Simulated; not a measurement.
# Ta3Cr: magnetic order and moments

Aim, for Ta3Cr: relax the cell, then find which magnetic order is lowest.

Program: an electronic-structure code. Level of theory: DFT PBE, scalar-relativistic, plane waves, PAW for the base; runs at other levels say so in their headings and inputs. These are calculated values, not measurements.

## 1. The starting structure

It takes space group Fm-3m (No. 225, cubic). Conventional cell: a = 6.417 Å, b = 6.417 Å, c = 6.417 Å, α = 90.00°, β = 90.00°, γ = 90.00°. Around Ta (site symmetry -43m) lie 4 Ta at 2.78 Å and 4 Cr at 2.78 Å. Ta (site symmetry m-3m) has 8 Ta at 2.78 Å as nearest neighbours. Around Cr (site symmetry m-3m) lie 8 Ta at 2.78 Å.

Structure file:

```cif
data_structure
_symmetry_space_group_name_H-M 'P 1'
_symmetry_Int_Tables_number 1
_cell_length_a 4.5374
_cell_length_b 4.5374
_cell_length_c 4.5374
_cell_angle_alpha 60.000
_cell_angle_beta 60.000
_cell_angle_gamma 60.000
_cell_volume 66.06
loop_
_atom_site_label
_atom_site_type_symbol
_atom_site_fract_x
_atom_site_fract_y
_atom_site_fract_z
_atom_site_occupancy
Ta1 Ta 0.25000 0.25000 0.25000 1
Ta2 Ta 0.75000 0.75000 0.75000 1
Ta3 Ta 0.50000 0.50000 0.50000 1
Cr1 Cr 0.00000 0.00000 0.00000 1
```

The structure is invented: a known structure type filled with these elements, not a reported compound.

## 2. A first look at the start

Contents of input.yaml:

```yaml
crystal:
  lattice:
    - [0.0, 3.2084458077, 3.2084458077]
    - [3.2084458077, 0.0, 3.2084458077]
    - [3.2084458077, 3.2084458077, 0.0]
  atoms:
    - { symbol: Ta, position: [0.25, 0.25, 0.25] }
    - { symbol: Ta, position: [0.75, 0.75, 0.75] }
    - { symbol: Ta, position: [0.5, 0.5, 0.5] }
    - { symbol: Cr, position: [0.0, 0.0, 0.0], spin: 3.0 }
basis:
  ecutwfc: 420
kpoints:
  mp_grid: { grid: [6, 6, 6] }
hamiltonian:
  xc: pbe
scf:
  occupations: { method: gaussian, width: 0.1 }
  lower_state_search: "off"
output:
  forces: true
  stress: true
  eigenvalues: true
  populations: true
magnetization:
  spin_polarized: true
```

Command:

```
$ dft run input.yaml --threads 1 --pin off --max-ram 2560MiB --backend cpu --events-out ev --progress --plain --runs-dir out
```

Log, cut to the lines that bear on the results:

```text
[...]
SCF converged after 20 iterations
Magnetization: -0.0000 μB (26.5000 up, 26.5000 down)
Absolute magnetization: 0.0000 μB (∫|ρ↑−ρ↓|, with the PAW one-centre terms)
Spin contamination: 0.0000 ħ² per cell (⟨S²⟩ above its minimum at these occupations)
Per-site moments (μB) at R_I (Å): [(-9.34034848044174e-7, 1.1461706751552265), (-9.340348480020972e-7, 1.1461706751552263), (-9.083807605754562e-6, 1.1461706751552263), (-5.337599600989157e-6, 1.1461706751552265)]
Free energy (F): -33174.190732 eV
[...]
E sigma→0 (E₀):  -33174.177099 eV
Entropy (-TS):   -0.027265 eV (-6.816 meV/atom)
Fermi energy:    18.529357 eV
[...]
--- Forces (eV/Å), atoms counted from 1 ---
  atom   1  Ta     0.00000000    -0.00000000    -0.00000000
  atom   2  Ta     0.00000000     0.00000000     0.00000000
  atom   3  Ta     0.00000000     0.00000000     0.00000000
  atom   4  Cr    -0.00000000     0.00000000     0.00000000
[...]
--- Stress (GPa, compression-positive) ---
        1.543499      -0.000000      -0.000000
        0.000000       1.543499       0.000000
       -0.000000      -0.000000       1.543499
  P = ⅓ Tr σ = 1.5435 GPa (15.435 kbar)
--- Band table (eV; the first three rows and the last of 32) ---
[...]
--- Löwdin populations: 4 sites ---
  site symbol       q [e]    m [muB]
     0     Ta     12.8607    -0.0000
     1     Ta     12.8607    -0.0000
     2     Ta     13.0174    -0.0000
     3     Cr     13.9219    -0.0000
  spilling = 0.006403 (of n_electrons = 53.000000)
```

Run time: 22 s. Hardware: 1 thread of Intel Xeon at 2.50GHz (Skylake/Cascade Lake), shared host; peak memory 0.4 GiB.

By site:

```tsv
atom	Löwdin electrons
Ta1	12.86
Ta2	12.86
Ta3	13.02
Cr4	13.92
```

The Löwdin counts miss 0.34 of the 53 electrons, which the atomic orbitals do not span, so they are no charges.

From the probe: pressure 1.5 GPa, largest force 0.00 eV/Å, gap on this mesh none (metal). By this gap the next run takes a mesh of 12×12×12.

## 3. Relaxing cell and atoms

Contents of input.yaml:

```yaml
crystal:
  lattice:
    - [0.0, 3.2084458077, 3.2084458077]
    - [3.2084458077, 0.0, 3.2084458077]
    - [3.2084458077, 3.2084458077, 0.0]
  atoms:
    - { symbol: Ta, position: [0.25, 0.25, 0.25] }
    - { symbol: Ta, position: [0.75, 0.75, 0.75] }
    - { symbol: Ta, position: [0.5, 0.5, 0.5] }
    - { symbol: Cr, position: [0.0, 0.0, 0.0] }
basis:
  ecutwfc: 420
kpoints:
  mp_grid: { grid: [12, 12, 12] }
hamiltonian:
  xc: pbe
scf:
  occupations: { method: gaussian, width: 0.1 }
output:
  forces: true
  stress: true
  eigenvalues: true
relax:
  adjacent_minimum: "off"
  f_tol: 0.01
  max_steps: 80
  cell: { stress_tol: 0.05 }
```

Command:

```
$ dft run input.yaml --threads 1 --pin off --max-ram 2560MiB --backend cpu --events-out ev --progress --plain --runs-dir out
```

Log:

```text
Warning: RAYON_NUM_THREADS=1 ignored (pool sized by the plan → 1); use --threads N
Engine: dft, x86_64-unknown-linux-gnu
Pseudopotentials: kind: paw
Pseudopotential: Ta, paw, valence charge 13, recommended cutoff 420 eV (normal), Ta.paw
Pseudopotential: Cr, paw, valence charge 14, recommended cutoff 420 eV (normal), Cr.paw
Functional definition: PBE
  parameter kappa = 0.804
  parameter beta = 0.06672455060314922
  exchange = pbe_x(kappa = kappa, mu = beta*pi^2/3)
  correlation = pbe_c(beta = beta)
Crystal: 4 atoms, lattice volume = 66.056 Å³
Basis set: ecut = 420 eV, 1243 PW (Γ), exchange–correlation on 64×64×64 points (8 copies of the dense FFT grid, shifted against one another)
Bands: 32, of which v1, the nominal top of the filled ones, is band 27 counted from 1 (26 counted from 0)
Symmetry: 48 space group operations
Space group: Fm-3m (ITA 225), of the structure as read, at distance tolerance 4.0e-5 Å
k-points: 72 of 1728
Non-local potential: Ta, projectors of the file, l = 0: 3, l = 1: 2, l = 2: 2, l = 3: 1
Non-local potential: Cr, projectors of the file, l = 0: 3, l = 1: 2, l = 2: 3, l = 3: 1
PAW form: soft (Blöchl's): semilocal exchange-correlation on the pseudo side does not see the compensation charge
PAW one-centre angular grid: Ta, 590 points (default); XC on 64 Gauss nodes
PAW one-centre angular grid: Cr, 590 points (default); XC on 64 Gauss nodes
Initial density: superposition of atomic densities (neutral atoms: chi_scale 0, normalization atom), corrected by the library's trained network
Initial wavefunctions: pseudopotential atomic-orbital guess
Functional: x = pbe(κ = 0.804, μ = 0.2195149727645171), c = pbe(β = 0.06672455060314922)
SCF iter   1: F=—  HF=-33174.191811 eV  |F-HF|=—  |Δ(HF+E_count)|=         —  Δρ=4.74e-3  dr2=2.52e-2  ethr=1.77e-3  ⟨swp⟩=4.3  Hψ=8179  notcnv=0
preconditioner: auto → Kerker (q_TF=auto, 2.630 Å⁻¹)  [metal: Δε(μ)=0.010 eV  Ē_g=3.701 eV  σ=0.100 eV  W_gap=0.05  n_scr=14 (ndim 8)  ℏωp=20.9 eV  f_vac=0.000  D(μ)=4.81/eV (n_scr^D=58)]
SCF iter   2: F=—  HF=-33174.188993 eV  |F-HF|=—  |Δ(HF+E_count)|=   2.82e-3  Δρ=2.30e-3  dr2=5.42e-3  ethr=4.76e-5  ⟨swp⟩=1.5  Hψ=2965  notcnv=0
SCF iter   3: F=—  HF=-33174.188148 eV  |F-HF|=—  |Δ(HF+E_count)|=   8.45e-4  Δρ=4.85e-4  dr2=1.84e-4  ethr=1.02e-5  ⟨swp⟩=2.0  Hψ=2911  notcnv=0
SCF iter   4: F=—  HF=-33174.188115 eV  |F-HF|=—  |Δ(HF+E_count)|=   3.22e-5  Δρ=1.34e-4  dr2=1.65e-5  ethr=3.46e-7  ⟨swp⟩=2.0  Hψ=3002  notcnv=0
SCF iter   5: F=—  HF=-33174.188117 eV  |F-HF|=—  |Δ(HF+E_count)|=   1.46e-6  Δρ=2.28e-5  dr2=3.81e-7  ethr=3.11e-8  ⟨swp⟩=1.3  Hψ=2281  notcnv=0
SCF iter   6: F=-33174.188117 eV  HF=-33174.188117 eV  |F-HF|=6.71e-8  |Δ(HF+E_count)|=   3.11e-8  Δρ=9.11e-6  dr2=7.14e-8  ethr=1.89e-10  ⟨swp⟩=6.8  Hψ=8696  notcnv=0
SCF 1 converged in 6 iterations: F = -33174.188117 eV  dr2 = 7.14e-8
relax step   1: F+E_penalty+E_count = -33174.18811691 eV  Δ(F+E_penalty+E_count) = +0.000e0 eV  max|allowed force component| = 1.301e-17 eV/Å  Δτ_max = 0.0000 Å  P = +1.411 GPa  Ω = 66.056 Å³  (6 SCF iters, dr2 threshold 1.00e-7 eV, accepted)
Crystal: 4 atoms, lattice volume = 67.531 Å³
Basis set: ecut = 420 eV, 1363 PW (Γ), exchange–correlation on 64×64×64 points (8 copies of the dense FFT grid, shifted against one another)
Initial density: handed on by an earlier stage of this run
Initial wavefunctions: those handed on with the density
iter 1 solved again at ethr=2.63e-4 eV; its pass at ethr=3.10e-3 eV (dr2=1.39e-1 eV) is discarded
SCF iter   1: F=—  HF=-33174.187260 eV  |F-HF|=—  |Δ(HF+E_count)|=         —  Δρ=1.16e-2  dr2=1.46e-1  ethr=2.63e-4  ⟨swp⟩=1.0  Hψ=11134  notcnv=0
preconditioner: auto → Kerker (q_TF=auto, 2.620 Å⁻¹)  [metal: Δε(μ)=0.019 eV  Ē_g=3.613 eV  σ=0.100 eV  W_gap=0.10  n_scr=14 (ndim 8)  ℏωp=20.7 eV  f_vac=0.000  D(μ)=4.90/eV (n_scr^D=58)]
SCF iter   2: F=—  HF=-33174.181259 eV  |F-HF|=—  |Δ(HF+E_count)|=   6.00e-3  Δρ=4.25e-3  dr2=2.26e-2  ethr=2.63e-4  ⟨swp⟩=1.0  Hψ=2304  notcnv=0
SCF iter   3: F=—  HF=-33174.180030 eV  |F-HF|=—  |Δ(HF+E_count)|=   1.23e-3  Δρ=6.08e-4  dr2=4.69e-4  ethr=4.27e-5  ⟨swp⟩=1.1  Hψ=2311  notcnv=0
SCF iter   4: F=—  HF=-33174.180015 eV  |F-HF|=—  |Δ(HF+E_count)|=   1.58e-5  Δρ=1.50e-4  dr2=1.06e-5  ethr=8.85e-7  ⟨swp⟩=1.9  Hψ=2421  notcnv=0
SCF iter   5: F=—  HF=-33174.180020 eV  |F-HF|=—  |Δ(HF+E_count)|=   5.40e-6  Δρ=3.63e-5  dr2=1.07e-6  ethr=2.00e-8  ⟨swp⟩=2.0  Hψ=2752  notcnv=0
SCF iter   6: F=-33174.180020 eV  HF=-33174.180020 eV  |F-HF|=2.90e-8  |Δ(HF+E_count)|=  1.82e-10  Δρ=6.91e-6  dr2=3.97e-8  ethr=7.55e-10  ⟨swp⟩=5.2  Hψ=8695  notcnv=0
SCF 2 converged in 6 iterations: F = -33174.180020 eV  dr2 = 3.97e-8
relax step   2: F+E_penalty+E_count = -33174.18002004 eV  Δ(F+E_penalty+E_count) = +8.097e-3 eV  max|allowed force component| = 4.048e-17 eV/Å  Δτ_max = 0.0000 Å  P = -2.969 GPa  Ω = 67.531 Å³  energy of the carried Pulay correction = -5.695e-4 eV  (6 SCF iters, dr2 threshold 4.00e-7 eV, rejected (line search))
Crystal: 4 atoms, lattice volume = 66.524 Å³
Basis set: ecut = 420 eV, 1291 PW (Γ), exchange–correlation on 64×64×64 points (8 copies of the dense FFT grid, shifted against one another)
iter 1 solved again at ethr=1.23e-4 eV; its pass at ethr=3.10e-3 eV (dr2=6.52e-2 eV) is discarded
SCF iter   1: F=—  HF=-33174.193149 eV  |F-HF|=—  |Δ(HF+E_count)|=         —  Δρ=7.65e-3  dr2=6.25e-2  ethr=1.23e-4  ⟨swp⟩=1.0  Hψ=11473  notcnv=0
preconditioner: auto → Kerker (q_TF=auto, 2.627 Å⁻¹)  [metal: Δε(μ)=0.014 eV  Ē_g=3.697 eV  σ=0.100 eV  W_gap=0.08  n_scr=14 (ndim 8)  ℏωp=20.9 eV  f_vac=0.000  D(μ)=4.81/eV (n_scr^D=58)]
SCF iter   2: F=—  HF=-33174.190486 eV  |F-HF|=—  |Δ(HF+E_count)|=   2.66e-3  Δρ=2.84e-3  dr2=9.94e-3  ethr=1.18e-4  ⟨swp⟩=1.0  Hψ=2304  notcnv=0
SCF iter   3: F=—  HF=-33174.189941 eV  |F-HF|=—  |Δ(HF+E_count)|=   5.45e-4  Δρ=3.56e-4  dr2=1.49e-4  ethr=1.88e-5  ⟨swp⟩=1.1  Hψ=2314  notcnv=0
SCF iter   4: F=—  HF=-33174.189937 eV  |F-HF|=—  |Δ(HF+E_count)|=   4.75e-6  Δρ=8.89e-5  dr2=3.30e-6  ethr=2.81e-7  ⟨swp⟩=1.9  Hψ=2495  notcnv=0
SCF iter   5: F=—  HF=-33174.189942 eV  |F-HF|=—  |Δ(HF+E_count)|=   5.48e-6  Δρ=2.05e-5  dr2=3.20e-7  ethr=6.22e-9  ⟨swp⟩=2.1  Hψ=2940  notcnv=0
SCF iter   6: F=—  HF=-33174.189942 eV  |F-HF|=—  |Δ(HF+E_count)|=   4.46e-9  Δρ=4.33e-6  dr2=1.48e-8  ethr=6.04e-10  ⟨swp⟩=1.3  Hψ=2324  notcnv=0
SCF iter   7: F=—  HF=-33174.189942 eV  |F-HF|=—  |Δ(HF+E_count)|=  7.06e-10  Δρ=1.14e-6  dr2=1.48e-9  ethr=2.79e-11  ⟨swp⟩=2.1  Hψ=2920  notcnv=0
SCF iter   8: F=—  HF=-33174.189942 eV  |F-HF|=—  |Δ(HF+E_count)|=  7.28e-11  Δρ=3.54e-7  dr2=1.40e-10  ethr=2.79e-12  ⟨swp⟩=1.1  Hψ=2309  notcnv=0
SCF iter   9: F=-33174.189942 eV  HF=-33174.189942 eV  |F-HF|=1.46e-11  |Δ(HF+E_count)|=    0.00e0  Δρ=3.79e-8  dr2=1.80e-12  ethr=1.00e-12  ⟨swp⟩=4.1  Hψ=7116  notcnv=0
SCF 3 converged in 9 iterations: F = -33174.189942 eV  dr2 = 1.80e-12
relax step   3: F+E_penalty+E_count = -33174.18994203 eV  Δ(F+E_penalty+E_count) = -1.825e-3 eV  max|allowed force component| = 2.429e-17 eV/Å  Δτ_max = 0.0000 Å  P = -0.030 GPa  Ω = 66.524 Å³  energy of the carried Pulay correction = -1.821e-4 eV  (9 SCF iters, accepted)
Initial wavefunctions: pseudopotential atomic-orbital guess (no wavefunctions were taken with the density)
iter 1 solved again at ethr=1.53e-7 eV; its pass at ethr=3.10e-3 eV (dr2=8.10e-5 eV) is discarded
SCF iter   1: F=—  HF=-33174.190105 eV  |F-HF|=—  |Δ(HF+E_count)|=         —  Δρ=1.41e-4  dr2=2.84e-7  ethr=1.53e-7  ⟨swp⟩=3.1  Hψ=13625  notcnv=0
preconditioner: auto → Kerker (q_TF=auto, 2.627 Å⁻¹)  [metal: Δε(μ)=0.010 eV  Ē_g=3.687 eV  σ=0.100 eV  W_gap=0.06  n_scr=14 (ndim 8)  ℏωp=20.9 eV  f_vac=0.000  D(μ)=4.85/eV (n_scr^D=58)]
SCF iter   2: F=—  HF=-33174.190126 eV  |F-HF|=—  |Δ(HF+E_count)|=   2.15e-5  Δρ=7.15e-5  dr2=7.70e-8  ethr=5.36e-10  ⟨swp⟩=2.0  Hψ=3548  notcnv=0
SCF iter   3: F=—  HF=-33174.190132 eV  |F-HF|=—  |Δ(HF+E_count)|=   5.81e-6  Δρ=2.96e-6  dr2=3.43e-9  ethr=1.45e-10  ⟨swp⟩=1.0  Hψ=2304  notcnv=0
SCF iter   4: F=—  HF=-33174.190132 eV  |F-HF|=—  |Δ(HF+E_count)|=   4.65e-9  Δρ=6.18e-7  dr2=2.99e-10  ethr=6.48e-12  ⟨swp⟩=1.2  Hψ=2360  notcnv=0
iter 5 did not close the SCF: its close was put off for the readings that it lacked (scf_convergence_deferred on its scf_iter line)
SCF iter   5: F=-33174.190132 eV  HF=-33174.190132 eV  |F-HF|=2.18e-11  |Δ(HF+E_count)|=  7.28e-12  Δρ=1.30e-7  dr2=1.33e-11  ethr=1.00e-12  ⟨swp⟩=1.1  Hψ=2308  notcnv=0
SCF iter   6: F=-33174.190132 eV  HF=-33174.190132 eV  |F-HF|=7.28e-12  |Δ(HF+E_count)|=    0.00e0  Δρ=2.76e-8  dr2=7.12e-13  ethr=1.00e-12  ⟨swp⟩=2.9  Hψ=6985  notcnv=0
SCF 4 converged in 6 iterations: F = -33174.190132 eV  dr2 = 7.12e-13
relax step   4: F+E_penalty+E_count = -33174.19013188 eV  Δ(F+E_penalty+E_count) = -1.899e-4 eV  max|allowed force component| = 2.833e-17 eV/Å  Δτ_max = 0.0000 Å  P = -0.026 GPa  Ω = 66.524 Å³  stress off target by 2.61e-2 GPa  SCF on the basis re-selected at this cell (its energy is not comparable with the rows above)  (6 SCF iters)
basis re-selected at this cell: Δ(F+E_penalty+E_count) = -1.899e-4 eV, ΔP = +0.003 GPa vs the last step (what re-selecting the basis moved, of the pressure what is left beyond the Pulay correction that the steps carried, after the strain that the cell walked since its last selection, with what the two solves' SCF thresholds leave and, on support functions, any second-order correction that the steps lacked; it is no measure of the basis error at this ecutwfc). This SCF's stress stands 2.61e-2 GPa from its target on what of the cell is left free (relax.cell.stress_tol is 5.00e-2 GPa) and its largest allowed force component is 2.83e-17 eV/Å (relax.f_tol is 1.00e-2 eV/Å): within both
SCF converged after 6 iterations
Free energy (F): -33174.190132 eV
Harris-Foulkes:  -33174.190132 eV  (|F-HF|=7.28e-12)
Internal energy: -33174.165880 eV  (E = F + TS)
E sigma→0 (E₀):  -33174.178006 eV
Entropy (-TS):   -0.024252 eV (-6.063 meV/atom)
Fermi energy:    18.382278 eV
--- Per-component energies (eV) ---
  E_band       = -470.581504
  E_kinetic    = 1440.576991
  E_local      = -3001.469371  (includes V_loc(G=0)·N_el)
  E_nonlocal   = 123.657237
  E_hartree    = 1167.557818
  E_xc         = -795.089729
  E_vxc        = -790.346030  (∫ρ·V_xc dr)
  E_paw        = -26384.850596  (= ΣΔE_a)
  E_vpaw       = -578.116734  (= ΣTr[D̂ρ^β])
  E_aug_tail   = 0.000803  (compensation charges beyond the density's cutoff)
  E_ewald      = -5724.549032
  E_smearing   = -0.024252  (= −TS)
  E_closure    = 0.000000  (closes the sum)
  Σ components = -33174.190132   (vs F -33174.190132, Δ=0.00e0)
--- Forces (eV/Å), atoms counted from 1 ---
  atom   1  Ta    -0.00000000    -0.00000000     0.00000000
  atom   2  Ta     0.00000000     0.00000000    -0.00000000
  atom   3  Ta     0.00000000    -0.00000000    -0.00000000
  atom   4  Cr    -0.00000000     0.00000000    -0.00000000
  max |Σ_I F_I| component: 8.10e-18 eV/Å
--- Stress (GPa, compression-positive) ---
       -0.026078       0.000000       0.000000
        0.000000      -0.026078       0.000000
        0.000000       0.000000      -0.026078
  P = ⅓ Tr σ = -0.0261 GPa (-0.261 kbar)
--- Band table (eV; the first three rows and the last of 72) ---
  k-point 0: bands = ["-52.7620", "-48.7026", "-48.6384", "-48.3612", "-24.1089", "-24.1089", "-24.1089", "-15.4236", "-15.4236", "-15.4236", "-15.3295", "-15.3295", "-15.3295", "-14.6860", "-14.6860", "-14.6860", "10.6279", "14.6952", "14.6952", "16.7917", "16.7917", "16.7917", "17.3013", "17.3013", "17.3013", "18.7460", "18.7460", "18.7460", "20.1706", "20.1706", "23.1772", "23.1772"]
  k-point 1: bands = ["-52.7620", "-48.7007", "-48.6389", "-48.3627", "-24.1090", "-24.1090", "-24.1089", "-15.4623", "-15.4432", "-15.4432", "-15.3118", "-15.3118", "-15.2784", "-14.6994", "-14.6838", "-14.6838", "10.7432", "14.7645", "14.7645", "16.5786", "16.7679", "16.7679", "17.3097", "17.3375", "17.3375", "18.7003", "18.7003", "18.8480", "20.1742", "20.1742", "23.1141", "23.1141"]
  k-point 2: bands = ["-52.7619", "-48.6953", "-48.6406", "-48.3667", "-24.1092", "-24.1092", "-24.1088", "-15.5049", "-15.4800", "-15.4800", "-15.2802", "-15.2802", "-15.2059", "-14.7318", "-14.6777", "-14.6777", "11.0795", "14.9667", "14.9667", "16.2300", "16.7353", "16.7353", "17.1022", "17.3999", "17.3999", "18.5553", "18.5553", "19.1284", "20.2012", "20.2012", "21.9208", "22.7712"]
  k-point 71: bands = ["-52.7615", "-48.6553", "-48.6553", "-48.3940", "-24.1110", "-24.1090", "-24.1090", "-15.7389", "-15.4993", "-15.4993", "-15.3594", "-15.0713", "-15.0677", "-14.7243", "-14.7243", "-14.6258", "14.5270", "14.5270", "14.7110", "14.8267", "17.6021", "17.6021", "17.6338", "17.6407", "17.6918", "17.8933", "17.9090", "17.9090", "19.7570", "20.3427", "20.3427", "20.9501"]
--- Relaxed structure (3 steps of the walk, 2 accepted, 1 SCFs on fresh bases) ---
  F+E_penalty+E_count = -33174.19013188 eV   max|allowed force component| = 2.833e-17 eV/Å   (the final SCF, on the basis selected at the relaxed cell)
  cell:  # Å, volume = 66.5244 Å³
    - [-4.936141656867603e-35, 3.216007703715124, 3.216007703715124]
    - [3.216007703715124, -2.5476860164477947e-35, 3.216007703715124]
    - [3.216007703715124, 3.216007703715124, -1.2738430082238973e-34]
  atoms:
    - { symbol: Ta, position: [0.25, 0.25, 0.25] }
    - { symbol: Ta, position: [0.7499999999999999, 0.7499999999999999, 0.7499999999999999] }
    - { symbol: Ta, position: [0.5, 0.5, 0.5] }
    - { symbol: Cr, position: [1.8446981532884368e-36, 2.070018781743728e-37, -2.8107069181021765e-36] }
```

Run time: 73 s. Hardware: 1 thread of Intel Xeon at 2.50GHz (Skylake/Cascade Lake), shared host; peak memory 0.45 GiB.

Step by step:

```csv
step,E - E(step 1) (eV/cell),largest force component (eV/Å),pressure (GPa),volume (Å³)
1,0.0000,0.0000,1.41,66.06
2,0.0081,0.0000,-2.97,67.53
3,-0.0018,0.0000,-0.03,66.52
4,-0.0020,0.0000,-0.03,66.52
```

Step 1 is the start. Step 4 repeats the geometry before it on a plane-wave basis chosen anew for that cell, so its energy need not be comparable with the rows above. Step 2 was tried and not accepted.

Lengths and angles in the start's conventional setting:

|  | before | after | change |
| --- | --- | --- | --- |
| a (Å) | 6.417 | 6.432 | +0.2 % |
| b (Å) | 6.417 | 6.432 | +0.2 % |
| c (Å) | 6.417 | 6.432 | +0.2 % |
| volume (Å³/atom) | 16.51 | 16.63 | +0.7 % |
| shortest distance (Å) | 2.779 | 2.785 | +0.2 % |
| space group (0.01 Å) | Fm-3m | Fm-3m | same |

The run keeps the 48 symmetry operations of the start, so it could not have lowered the symmetry.

## 4. Start: large parallel starting moments

Contents of input.yaml:

```yaml
crystal:
  lattice:
    - [0.0, 3.2160077037, 3.2160077037]
    - [3.2160077037, 0.0, 3.2160077037]
    - [3.2160077037, 3.2160077037, 0.0]
  atoms:
    - { symbol: Ta, position: [0.25, 0.25, 0.25] }
    - { symbol: Ta, position: [0.75, 0.75, 0.75] }
    - { symbol: Ta, position: [0.5, 0.5, 0.5] }
    - { symbol: Cr, position: [0.0, 0.0, 0.0], spin: 4.5 }
basis:
  ecutwfc: 420
kpoints:
  mp_grid: { grid: [12, 12, 12] }
hamiltonian:
  xc: pbe
scf:
  occupations: { method: gaussian, width: 0.1 }
  lower_state_search: "off"
output:
  forces: true
  stress: true
  eigenvalues: true
  populations: true
magnetization:
  spin_polarized: true
```

Command:

```
$ dft run input.yaml --threads 1 --pin off --max-ram 2560MiB --backend cpu --events-out ev --progress --plain --runs-dir out
```

Log, cut to the lines that bear on the results:

```text
Warning: RAYON_NUM_THREADS=1 ignored (pool sized by the plan → 1); use --threads N
[...]
[... 4 set-up lines as earlier in the session ...]
[...]
Crystal: 4 atoms, lattice volume = 66.524 Å³
Basis set: ecut = 420 eV, 1291 PW (Γ), exchange–correlation on 64×64×64 points (8 copies of the dense FFT grid, shifted against one another)
Bands: 35, of which v1, the nominal top of the filled ones, is band 27 counted from 1 (26 counted from 0)
[... 1 set-up line as earlier in the session ...]
Space group: Fm-3m (ITA 225), of the structure as read, at distance tolerance 4.1e-5 Å
Magnetic group: BNS 225.116 (UNI 1618), of the structure as read, at distance tolerance 4.1e-5 Å
k-points: 72 of 1728
[...]
Starting moments: Σ|m| = 4.5 μB on 1 of 4 sites
[...]
WARN: the starting moments were not kept: the SCF closed with an absolute magnetisation of 2.4e-5 μB, where they sum to 4.5 μB in size (1 site). That is at most 0.1 of that sum. Measured as dr2_m measures the in/out step, that magnetisation stands 5.4e-11 eV from none, at or under the [...]
Per-site moments (μB) at R_I (Å): [(-2.1906599827018027e-7, 1.1488720526953964), (-2.1906599831973787e-7, 1.1488720526953962), (1.0020091499134315e-5, 1.1488720526953962), (3.4220220181024817e-6, 1.1488720526953964)]
Free energy (F): -33174.190132 eV
[...]
E sigma→0 (E₀):  -33174.178006 eV
Entropy (-TS):   -0.024252 eV (-6.063 meV/atom)
Fermi energy:    18.382280 eV
[...]
--- Forces (eV/Å), atoms counted from 1 ---
  atom   1  Ta     0.00000000     0.00000000    -0.00000000
  atom   2  Ta    -0.00000000     0.00000000     0.00000000
  atom   3  Ta     0.00000000    -0.00000000    -0.00000000
  atom   4  Cr    -0.00000000     0.00000000    -0.00000000
[...]
--- Stress (GPa, compression-positive) ---
       -0.026097       0.000000      -0.000000
       -0.000000      -0.026097      -0.000000
        0.000000       0.000000      -0.026097
  P = ⅓ Tr σ = -0.0261 GPa (-0.261 kbar)
--- Band table (eV; the first three rows and the last of 144) ---
[...]
--- Löwdin populations: 4 sites ---
  site symbol       q [e]    m [muB]
     0     Ta     12.8536    -0.0000
     1     Ta     12.8536    -0.0000
     2     Ta     13.0173     0.0000
     3     Cr     13.9299     0.0000
  spilling = 0.006522 (of n_electrons = 53.000000)
```

Wall time 80 s (1 thread of Intel Xeon at 2.50GHz (Skylake/Cascade Lake), shared host); peak memory 0.53 GiB.

Result: -8293.5445 eV/atom at zero smearing, pressure -0.03 GPa and no gap on the mesh. The moments have vanished. The log warns that the starting moments were lost.

[end of part 1 of 2]
